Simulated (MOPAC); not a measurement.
**C2H7ClFN2Ta (SMILES C[N](C)[Ta](=[NH])([F])[Cl]): PM7**

Aim: the vertical ionisation energy of C2H7ClFN2Ta at PM7, from 2 runs. 

The results are computed with MOPAC 23.2.5.

1 further run of the same task is left out (set aside as unsound or not needed).

## (1) The structure to begin with

The species is C2H7ClFN2Ta (14 atoms), meant as a singlet with charge 0. SMILES: `C[N](C)[Ta](=[NH])([F])[Cl]`. The shape was relaxed beforehand at PM7. This is one conformer, not always the lowest.

Bond lengths: C1–N2 1.521 Å, N2–C3 1.508 Å, N2–Ta4 1.929 Å, Ta4–N5 1.613 Å, Ta4–F6 1.871 Å, Ta4–Cl7 2.424 Å, C1–H8 1.114 Å, C1–H9 1.106 Å, C1–H10 1.104 Å, C3–H11 1.106 Å, C3–H12 1.104 Å, C3–H13 1.101 Å, N5–H14 1.101 Å. Some angles: C1–N2–C3 107.2°, C1–N2–Ta4 117.0°, C3–N2–Ta4 135.6°, N2–Ta4–N5 99.5°, N2–Ta4–F6 127.4°, N2–Ta4–Cl7 95.6°, N5–Ta4–F6 112.9°, N5–Ta4–Cl7 94.6°, F6–Ta4–Cl7 120.3°, N2–C1–H8 112.2°.

## (2) Vibrational wavenumbers at PM7

The input, input.mop:

```
FORCE THERMO PM7 AUX(PRECISION=6) T=10M THREADS=1
job C2H7ClFN2Ta

C      0.161351 +1    -1.696865 +1     0.459193 +1
N      0.153179 +1    -0.267736 +1    -0.062386 +1
C      0.706541 +1    -0.301661 +1    -1.465237 +1
Ta    -0.633249 +1     1.075510 +1     1.077100 +1
N     -0.729627 +1     2.295270 +1     0.025579 +1
F     -2.161751 +1     0.909312 +1     2.142433 +1
Cl     1.459519 +1     1.818881 +1     2.047587 +1
H     -0.229348 +1    -1.767484 +1     1.500035 +1
H      1.203458 +1    -2.066216 +1     0.478202 +1
H     -0.467861 +1    -2.342100 +1    -0.178068 +1
H      0.714037 +1     0.719575 +1    -1.889333 +1
H      1.748093 +1    -0.665742 +1    -1.442181 +1
H      0.091306 +1    -0.942650 +1    -2.116168 +1
H     -1.552988 +1     3.018531 +1     0.131478 +1
```

Launch:

```sh
$ mopac input.mop
```

input.out:

```text
MOPAC v23.2.5
PM7 CALCULATION RESULTS
[...]
           Empirical Formula: C2 H7 N2 Ta F Cl  =    14 atoms
      MOLECULAR POINT GROUP   :   C1
[...]
 DIPOLE           X         Y         Z       TOTAL
 POINT-CHG.     0.027     5.561     2.003     5.911
 HYBRID        -0.703    -1.223     0.767     1.606
 SUM           -0.676     4.338     2.770     5.191
          GRADIENT NORM =   0.07543
[...]
          ZERO POINT ENERGY      55.552 KCAL/MOL
[...]
 FREQUENCY            50.31         N  2 -- C  3         +12.8% (325.8%)      0.1%
[...]
 FREQUENCY            59.15         C  1 -- N  2         +14.4% (862.8%)      0.1%
[...]
 FREQUENCY          2643.88         C  1 -- H 10         +48.6% ( 72.2%)     98.3%
[...]
 FREQUENCY          2650.58         C  3 -- H 13         +54.9% ( 76.4%)     98.9%
[...]
 FREQUENCY          2726.73         C  1 -- H 10         +39.2% ( 60.1%)     96.8%
[...]
 FREQUENCY          2741.42         C  3 -- H 11         +34.6% ( 56.4%)     96.4%
[...]
   TEMP. (K)   PARTITION FUNCTION   H.O.F.    ENTHALPY  HEAT CAPACITY ENTROPY
                                   KCAL/MOL   CAL/MOLE    CAL/K/MOL  CAL/K/MOL
 298.00  VIB.     0.2893D+04                  4897.4565    28.8578    32.2724
         ROT.     0.6511D+06                   888.2803     2.9808    29.5822
         INT.     0.1883D+10                  5785.7368    31.8386    61.8546
         TRA.     0.4886D+28                  1480.4672     4.9680    42.9353
         TOT.                     -215.575    7266.2040    36.8066   104.7899
 200.00  VIB.     0.1699D+03                  2394.0455    22.0839    22.1751
         ROT.     0.3580D+06                   596.1613     2.9808    28.3936
[...]
           FORCE CONSTANT IN CARTESIAN COORDINATES (Millidynes/A)
    ATOM   CHEMICAL       X               Y               Z
   NUMBER   SYMBOL  FORCE CONSTANT  FORCE CONSTANT  FORCE CONSTANT
      1       C        5.827713        6.309135        6.107818
      2       N        6.223513        7.312218        1.790004
      3       C        6.536885        6.080408        6.151139
      4      Ta        7.752256        7.331928        4.424706
      5       N        6.967922        2.561505        1.756687
      6       F        0.410699        2.182200        1.091838
      7      Cl        0.231489        0.168422        2.192855
      8       H        1.392118        3.341128        0.555623
      9       H        1.234502        1.263485        2.877691
     10       H        1.277973        1.300337        2.805237
[...]
 * JOB ENDED NORMALLY *
[...]
```

Run time: 23 s. Hardware: 1 thread of Intel Xeon 6975P-C (Granite Rapids), shared host.

## (3) The doublet cation: a single-point energy at PM7

The input, mol.mop:

```
DISP CHARGE=1 UHF 1SCF PM7 THREADS=1 AUX(PRECISION=6)
C2H7ClFN2Ta

C 0.161351 1 -1.696865 1 0.459193 1
N 0.153179 1 -0.267736 1 -0.062386 1
C 0.706541 1 -0.301661 1 -1.465237 1
Ta -0.633249 1 1.075510 1 1.077100 1
N -0.729627 1 2.295270 1 0.025579 1
F -2.161751 1 0.909312 1 2.142433 1
Cl 1.459519 1 1.818881 1 2.047587 1
H -0.229348 1 -1.767484 1 1.500035 1
H 1.203458 1 -2.066216 1 0.478202 1
H -0.467861 1 -2.342100 1 -0.178068 1
H 0.714037 1 0.719575 1 -1.889333 1
H 1.748093 1 -0.665742 1 -1.442181 1
H 0.091306 1 -0.942650 1 -2.116168 1
H -1.552988 1 3.018531 1 0.131478 1
```

Launch:

```sh
$ mopac mol.mop
```

mol.out, cut to the lines that bear on the results:

```text
MOPAC v23.2.5
PM7 CALCULATION RESULTS
[...]
           Empirical Formula: C2 H7 N2 Ta F Cl  =    14 atoms
      MOLECULAR POINT GROUP   :   C1
[...]
     SCF FIELD WAS ACHIEVED
[...]
                              SUM =        -23.22394 KCAL/MOL = FINAL HEAT OF FORMATION
          TOTAL ENERGY            =      -1559.58722 EV
          ELECTRONIC ENERGY       =      -5391.13203 EV
          CORE-CORE REPULSION     =       3831.54481 EV
          COSMO AREA              =        165.00 SQUARE ANGSTROMS
          COSMO VOLUME            =        167.64 CUBIC ANGSTROMS
          IONIZATION POTENTIAL    =         14.295097 EV
          ALPHA SOMO LUMO (EV)    =        -14.373 -4.238
          BETA  SOMO LUMO (EV)    =        -14.295 -7.862
          NO. OF ALPHA ELECTRONS  =         22
          NO. OF BETA  ELECTRONS  =         21
          MOLECULAR WEIGHT        =        294.4900         POINT GROUP:  C1
[...]
                             CARTESIAN COORDINATES
   1    C        0.161351000    -1.696865000     0.459193000
[...]
              NET ATOMIC CHARGES AND DIPOLE CONTRIBUTIONS
  ATOM NO.   TYPE          CHARGE      No. of ELECS.   s-Pop       p-Pop       d-Pop
    1          C          -0.281159        4.2812     1.07916     3.20200
    2          N          -0.122039        5.1220     1.63282     3.48922
    3          C          -0.282370        4.2824     1.08548     3.19689
    4         Ta           0.894317        4.1057     0.88429     0.03032     3.19108
    5          N          -0.311497        5.3115     1.66803     3.64347
    6          F          -0.436886        7.4369     1.93607     5.50081
    7         Cl          -0.058003        7.0580     1.96787     5.08508     0.00505
    8          H           0.186726        0.8133     0.81327
    9          H           0.211623        0.7884     0.78838
   10          H           0.214235        0.7858     0.78576
   11          H           0.189155        0.8108     0.81084
   12          H           0.200666        0.7993     0.79933
[...]
 DIPOLE           X         Y         Z       TOTAL
 POINT-CHG.     2.898    -4.195    -7.108     8.748
 HYBRID        -0.991    -0.283     1.037     1.462
 SUM            1.906    -4.478    -6.072     7.781
[...]
 * JOB ENDED NORMALLY *
[...]
```

Run time: 0.78 s. Hardware: 1 thread of Intel Xeon 6975P-C (Granite Rapids), shared host.

## (4) What came out

At PM7:

| quantity | value |
| --- | --- |
| run 2, PM7: heat of formation | -215.6 kcal/mol |
| run 2, PM7: lowest harmonic wavenumber | 50 cm⁻¹ |
| run 2, PM7: highest harmonic wavenumber | 2741 cm⁻¹ |
| run 2, PM7: zero-point energy | 232.4 kJ/mol |
| doublet cation: total energy | -57.31377 Eh |
| doublet cation: HOMO energy (over α and β) | -14.29 eV |
| doublet cation: LUMO energy (over α and β) | -7.86 eV |
| doublet cation: dispersion energy | -6.31 kJ/mol |
| doublet cation: heat of formation | -23.2 kcal/mol |
| doublet cation: ⟨S²⟩ | 0.775 |
| vertical ionisation energy (to the doublet cation) | 8.341 eV |

In words: The vertical ionisation energy comes to 8.34 eV (192 kcal/mol). All 36 modes (run 2, PM7) are real, so the shape is a minimum at this level.
